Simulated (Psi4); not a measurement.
**CsF (SMILES [F][Cs]): wB97X-V/def2-TZVPP (core potential)**

What is the vertical singlet–triplet gap of CsF at wB97X-V/def2-TZVPP (core potential)? 

The calculation is run with Psi4 1.11.

### Step 1. Starting point

The species is CsF (2 atoms), typed as a singlet with charge 0. As SMILES, `[F][Cs]`. The bond length is the measured one.

Bond lengths: F1–Cs2 2.345 Å.

### Step 2. The energy at wB97X-V/def2-TZVPP (core potential)

Input file calc.py:

```python
import psi4

psi4.set_memory('1600 MB')
psi4.set_num_threads(1)
psi4.set_output_file('csf.out', False)

mol = psi4.geometry("""
0 1
F      0.000000     0.000000     0.000000
Cs     0.000000     0.000000     2.345351
symmetry c1
no_reorient
no_com
""")

psi4.set_options({
    'basis': 'def2-TZVPP',
    'reference': 'rks',
    'puream': True,
    'e_convergence': 1e-09,
    'd_convergence': 1e-08,
    'scf_type': 'pk',
    'dft_radial_points': 99,
    'dft_spherical_points': 590,
})

energy_value, wavefunction = psi4.energy('wb97x-v', return_wfn=True)
print(f'total energy {energy_value:.8f} hartree = {energy_value * 27.211386:.5f} eV')
```

Command:

```console
$ python calc.py
```

csf.out, shortened:

```text
[...]
    !!!  WARNING: ECP capability is in beta. Please check occupations closely.  !!!
[...]
  Running in c1 symmetry.
[...]
  Nuclear repulsion =   18.275880268782796
[...]
  Multiplicity = 1
[...]
  Nalpha       = 9
  Nbeta        = 9
[...]
    Number of basis functions: 67
[...]
   @RKS iter   1:  -119.89147285250350   -7.44517e-01   9.60586e-03 ADIIS/DIIS
[...]
   @RKS iter  11:  -120.05023237615448   -4.46221e-12   2.48481e-09 DIIS
[...]
    Orbital Energies [Eh]
    ---------------------
    Doubly Occupied:
       1A    -24.539318     2A     -1.159561     3A     -1.069171
       4A     -0.610593     5A     -0.610593     6A     -0.602941
       7A     -0.338709     8A     -0.338709     9A     -0.325513
[...]
  @RKS Final Energy:  -120.05023237615448
   => Energetics <=
    Nuclear Repulsion Energy =             18.2758802687827959
    One-Electron Energy =                -211.4241148674241799
    Two-Electron Energy =                  82.3259581099143674
    DFT Exchange-Correlation Energy =      -9.3010500988042306
    Empirical Dispersion Energy =           0.0000000000000000
    VV10 Nonlocal Energy =                  0.0730942113767609
    Total Energy =                       -120.0502323761544829
[...]
 Multipole Moments:
 ------------------------------------------------------------------------------------
     Multipole            Electronic (a.u.)      Nuclear  (a.u.)        Total (a.u.)
 ------------------------------------------------------------------------------------
 L = 1.  Multiply by 2.5417464519 to convert [e a0] to [Debye]
 Dipole X            :         -0.0000000            0.0000000           -0.0000000
 Dipole Y            :          0.0000000            0.0000000            0.0000000
 Dipole Z            :        -36.8062218           39.8886395            3.0824177
 Magnitude           :                                                    3.0824177
[...]
```

On the terminal:

```text
total energy -120.05023238 hartree = -3266.73321 eV
```

Run time: 12 s. Hardware: 1 thread of Intel Xeon Platinum 8488C (Sapphire Rapids), shared host; peak memory 0.45 GiB.

### Step 3. The triplet

Input file input.dat:

```
memory 1600 mb

molecule {
  0 3
  F      0.00000000     0.00000000     0.00000000
  Cs     0.00000000     0.00000000     4.43207106
  units au
  symmetry c1
}

set globals {
  basis def2-TZVPP
  reference uks
  puream true
  e_convergence 1e-09
  d_convergence 1e-08
  scf_type pk
  dft_radial_points 99
  dft_spherical_points 590
  maxiter 200
}

result = energy("wb97x-v")
print_variables()
```

Command:

```console
$ psi4 -n 1 input.dat output.dat
```

output.dat, shortened:

```text
[...]
    !!!  WARNING: ECP capability is in beta. Please check occupations closely.  !!!
[...]
  Running in c1 symmetry.
[...]
  Nuclear repulsion =   18.275880260818742
[...]
  Multiplicity = 3
[...]
  Nalpha       = 10
  Nbeta        = 8
[...]
    Number of basis functions: 67
[...]
   @UKS iter   1:  -119.80518667990533   -6.58223e-01   3.26326e-03 ADIIS/DIIS
[...]
   @UKS iter  13:  -119.83967055630582   -1.63894e-10   1.36667e-08 DIIS
[...]
   @S^2 Expected:                2.000000000E+00
[...]
 Multipole Moments:
 ------------------------------------------------------------------------------------
     Multipole            Electronic (a.u.)      Nuclear  (a.u.)        Total (a.u.)
 ------------------------------------------------------------------------------------
 L = 1.  Multiply by 2.5417464519 to convert [e a0] to [Debye]
 Dipole X            :          0.0000000            0.0000000            0.0000000
 Dipole Y            :          0.0000000            0.0000000            0.0000000
 Dipole Z            :         29.3712607          -29.9110066           -0.5397458
 Magnitude           :                                                    0.5397458
[...]
```

Wall time 22 s (1 thread of Intel Xeon Platinum 8488C (Sapphire Rapids), shared host); peak memory 0.45 GiB.

### Step 4. What came out

Level: wB97X-V/def2-TZVPP (core potential).

| quantity | value |
| --- | --- |
| singlet: total energy | -120.05023 Eh |
| singlet: dipole moment | 7.83 D |
| singlet: HOMO energy | -8.86 eV |
| singlet: LUMO energy | 0.09 eV |
| singlet: HOMO–LUMO gap | 8.95 eV |
| triplet: total energy | -119.83967 Eh |
| triplet: dipole moment | 1.37 D |
| triplet: HOMO energy (highest over α and β) | -3.63 eV |
| triplet: ⟨S²⟩ | 2.003 |
| vertical energy of the triplet above the singlet | 5.730 eV |

In words: At this shape the triplet lies 5.73 eV (553 kJ/mol) above the singlet.
